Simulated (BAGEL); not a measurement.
# CH4BNO− (SMILES [BH2-]NC=O): UHF/3-21G (density fitting with qzvpp-jkfit)

Aim: the vertical ionisation energy of CH4BNO− at UHF/3-21G (density fitting with qzvpp-jkfit), from 2 runs. 

The calculation is run with BAGEL 1.2.2.

2 further runs of the same task are left out: 2 set aside as unsound or not needed.

## Step 1: The molecule

The species is CH4BNO− (8 atoms), meant as a doublet with charge -1. SMILES: `[BH2-]NC=O`. Geometry: relaxed at GFN2-xTB.

Bond lengths: B1–N2 1.423 Å, N2–C3 1.376 Å, C3–O4 1.266 Å, B1–H5 1.199 Å, B1–H6 1.180 Å, N2–H7 1.013 Å, C3–H8 1.118 Å. Angles: B1–N2–C3 133.7°, N2–C3–O4 127.4°, B1–N2–H7 115.3°, C3–N2–H7 110.9°, N2–B1–H5 116.4°, N2–B1–H6 122.0°, N2–C3–H8 112.3°, O4–C3–H8 120.3°, H5–B1–H6 121.7°.

## Step 2: The energy at UHF/3-21G (density fitting with qzvpp-jkfit)

job.json reads:

```json
{ "bagel" : [

{
  "title" : "molecule",
  "basis" : "3-21g",
  "df_basis" : "qzvpp-jkfit",
  "angstrom" : "true",
  "geometry" : [
    { "atom" : "B", "xyz" : [      -0.378840,       1.193730,      -0.384980 ] },
    { "atom" : "N", "xyz" : [       0.373680,       0.078060,       0.077210 ] },
    { "atom" : "C", "xyz" : [       0.065520,      -1.239200,       0.328340 ] },
    { "atom" : "O", "xyz" : [      -1.057980,      -1.806170,       0.189110 ] },
    { "atom" : "H", "xyz" : [       0.220350,       2.225190,      -0.510600 ] },
    { "atom" : "H", "xyz" : [      -1.523770,       1.105570,      -0.655760 ] },
    { "atom" : "H", "xyz" : [       1.350860,       0.264020,       0.268590 ] },
    { "atom" : "H", "xyz" : [       0.950190,      -1.821200,       0.688070 ] }
  ]
},

{ "title" : "uhf", "charge" : -1, "nopen" : 1 },

{ "title" : "print", "file" : "orbitals.molden", "orbitals" : "true" }

]}
```

On the command line:

```console
$ BAGEL_NUM_THREADS=1 BAGEL job.json > job.out
```

The log of the run:

```text
* using 1 threads per process

  ===============================================================
  ===============================================================

  *** Geometry ***

  { "atom" : "B", "xyz" : [     -0.715904,      2.255823,     -0.727507 ] },
  { "atom" : "N", "xyz" : [      0.706153,      0.147512,      0.145906 ] },
  { "atom" : "C", "xyz" : [      0.123815,     -2.341749,      0.620473 ] },
  { "atom" : "O", "xyz" : [     -1.999292,     -3.413167,      0.357366 ] },
  { "atom" : "H", "xyz" : [      0.416401,      4.205000,     -0.964894 ] },
  { "atom" : "H", "xyz" : [     -2.879508,      2.089225,     -1.239207 ] },
  { "atom" : "H", "xyz" : [      2.552755,      0.498925,      0.507562 ] },
  { "atom" : "H", "xyz" : [      1.795599,     -3.441569,      1.300264 ] },

  Number of auxiliary basis functions:      376

  Since a DF basis is specified, we compute 2- and 3-index integrals:
    o Being stored without compression. Storage requirement is 0.006 GB

  Number of basis functions:       44
  Number of electrons      :       30

    * METHOD: MOLECULE                             0.10

  *** Open-shell HF ***

  === Nuclear Repulsion ===
   103.1700025141

      * DIIS with orbital gradients will be used.

  === UHF iteration (3-21g) ===
      0       -192.87087205          0.06403331           0.03
      1       -192.99167021          0.04081308           0.03
      2       -193.02716019          0.02872747           0.03
      3       -193.05677367          0.00212214           0.03
      4       -193.05820563          0.00121130           0.03
      5       -193.05932167          0.00070171           0.03
      6       -193.06026333          0.00042514           0.03
      7       -193.06057765          0.00029844           0.03
      8       -193.06068088          0.00017629           0.03
      9       -193.06070665          0.00008027           0.03
     10       -193.06071294          0.00006361           0.03
     11       -193.06071591          0.00001957           0.03
     12       -193.06071609          0.00000824           0.03
     13       -193.06071620          0.00000372           0.03
     14       -193.06071624          0.00000375           0.03
     15       -193.06071625          0.00000274           0.03
     16       -193.06071627          0.00000190           0.03
     17       -193.06071627          0.00000147           0.03
     18       -193.06071627          0.00000071           0.03
     19       -193.06071627          0.00000032           0.03
     20       -193.06071627          0.00000018           0.03
     21       -193.06071627          0.00000006           0.03
     22       -193.06071627          0.00000003           0.03
     23       -193.06071627          0.00000001           0.03
     24       -193.06071627          0.00000001           0.03
    * SCF iteration converged.

    * S^2 (UHF) is 0.8621

    * Permanent dipole moment:
           (   -1.637368,     0.696104,    -0.571655) a.u.

    * METHOD: UHF                                  0.84

    * METHOD: PRINT                                0.01

  ===============================================================
```

Run time: 1.1 s. Hardware: 1 thread of Arm Neoverse V1, shared host.

## Step 3: Singlet neutral CH4BNO at the same level

hf.json reads:

```json
{ "bagel": [

{
  "title": "molecule",
  "basis": "3-21g",
  "df_basis": "qzvpp-jkfit",
  "angstrom": "true",
  "geometry": [
    { "atom": "B", "xyz": [   -0.378840,    1.193730,   -0.384980 ] },
    { "atom": "N", "xyz": [    0.373680,    0.078060,    0.077210 ] },
    { "atom": "C", "xyz": [    0.065520,   -1.239200,    0.328340 ] },
    { "atom": "O", "xyz": [   -1.057980,   -1.806170,    0.189110 ] },
    { "atom": "H", "xyz": [    0.220350,    2.225190,   -0.510600 ] },
    { "atom": "H", "xyz": [   -1.523770,    1.105570,   -0.655760 ] },
    { "atom": "H", "xyz": [    1.350860,    0.264020,    0.268590 ] },
    { "atom": "H", "xyz": [    0.950190,   -1.821200,    0.688070 ] }
  ]
},
{ "title": "hf" },
{ "title": "print", "file": "orbitals.molden", "orbitals": "true" }

]}
```

On the command line:

```console
$ BAGEL_NUM_THREADS=1 BAGEL hf.json > hf.out
```

The log of the run:

```text
* using 1 threads per process

  ===============================================================
  ===============================================================

  *** Geometry ***

  { "atom" : "B", "xyz" : [     -0.715904,      2.255823,     -0.727507 ] },
  { "atom" : "N", "xyz" : [      0.706153,      0.147512,      0.145906 ] },
  { "atom" : "C", "xyz" : [      0.123815,     -2.341749,      0.620473 ] },
  { "atom" : "O", "xyz" : [     -1.999292,     -3.413167,      0.357366 ] },
  { "atom" : "H", "xyz" : [      0.416401,      4.205000,     -0.964894 ] },
  { "atom" : "H", "xyz" : [     -2.879508,      2.089225,     -1.239207 ] },
  { "atom" : "H", "xyz" : [      2.552755,      0.498925,      0.507562 ] },
  { "atom" : "H", "xyz" : [      1.795599,     -3.441569,      1.300264 ] },

  Number of auxiliary basis functions:      376

  Since a DF basis is specified, we compute 2- and 3-index integrals:
    o Being stored without compression. Storage requirement is 0.006 GB

  Number of basis functions:       44
  Number of electrons      :       30

    * METHOD: MOLECULE                             0.10

  *** RHF ***

  === Nuclear Repulsion ===
   103.1700025141

      * DIIS with orbital gradients will be used.

  === RHF iteration (3-21g) ===
      0       -192.95353839          0.03262678           0.01
      1       -193.03964984          0.02608019           0.01
      2       -193.12604828          0.00329288           0.01
      3       -193.12822022          0.00158031           0.02
      4       -193.12872628          0.00036251           0.01
      5       -193.12883060          0.00014855           0.01
      6       -193.12884192          0.00004519           0.01
      7       -193.12884270          0.00001255           0.01
      8       -193.12884276          0.00000672           0.01
      9       -193.12884277          0.00000162           0.01
     10       -193.12884277          0.00000045           0.01
     11       -193.12884277          0.00000025           0.01
     12       -193.12884277          0.00000009           0.01
     13       -193.12884277          0.00000004           0.01
     14       -193.12884277          0.00000002           0.01
     15       -193.12884277          0.00000000           0.01
    * SCF iteration converged.

    * Permanent dipole moment:
           (   -1.487797,    -0.530760,    -0.244441) a.u.

    * METHOD: HF                                   0.32

    * METHOD: PRINT                                0.01

  ===============================================================
```

It took 0.57 s on 1 thread of Arm Neoverse V1, shared host.

## Step 4: Summary of results

Level: UHF/3-21G (density fitting with qzvpp-jkfit).

| quantity | value |
| --- | --- |
| doublet CH4BNO−: total energy | -193.06072 Eh |
| doublet CH4BNO−: ⟨S²⟩ | 0.862 |
| singlet neutral CH4BNO: total energy | -193.12884 Eh |
| singlet neutral CH4BNO: dipole moment | 4.06 D |
| singlet neutral CH4BNO: HOMO energy | -11.64 eV |
| singlet neutral CH4BNO: LUMO energy | 2.65 eV |
| singlet neutral CH4BNO: HOMO–LUMO gap | 14.29 eV |
| vertical detachment energy (to the singlet neutral) | -1.854 eV |

In words: The species is unbound against losing an electron at this level, by 1.85 eV (−43 kcal/mol); missing correlation or diffuse functions can give that sign where the real anion is bound. Only the singlet of the ionised species was computed; a triplet could lie lower. ⟨S²⟩ (doublet CH4BNO−) is 0.86 where a pure doublet has 0.75: the reference is spin-contaminated.
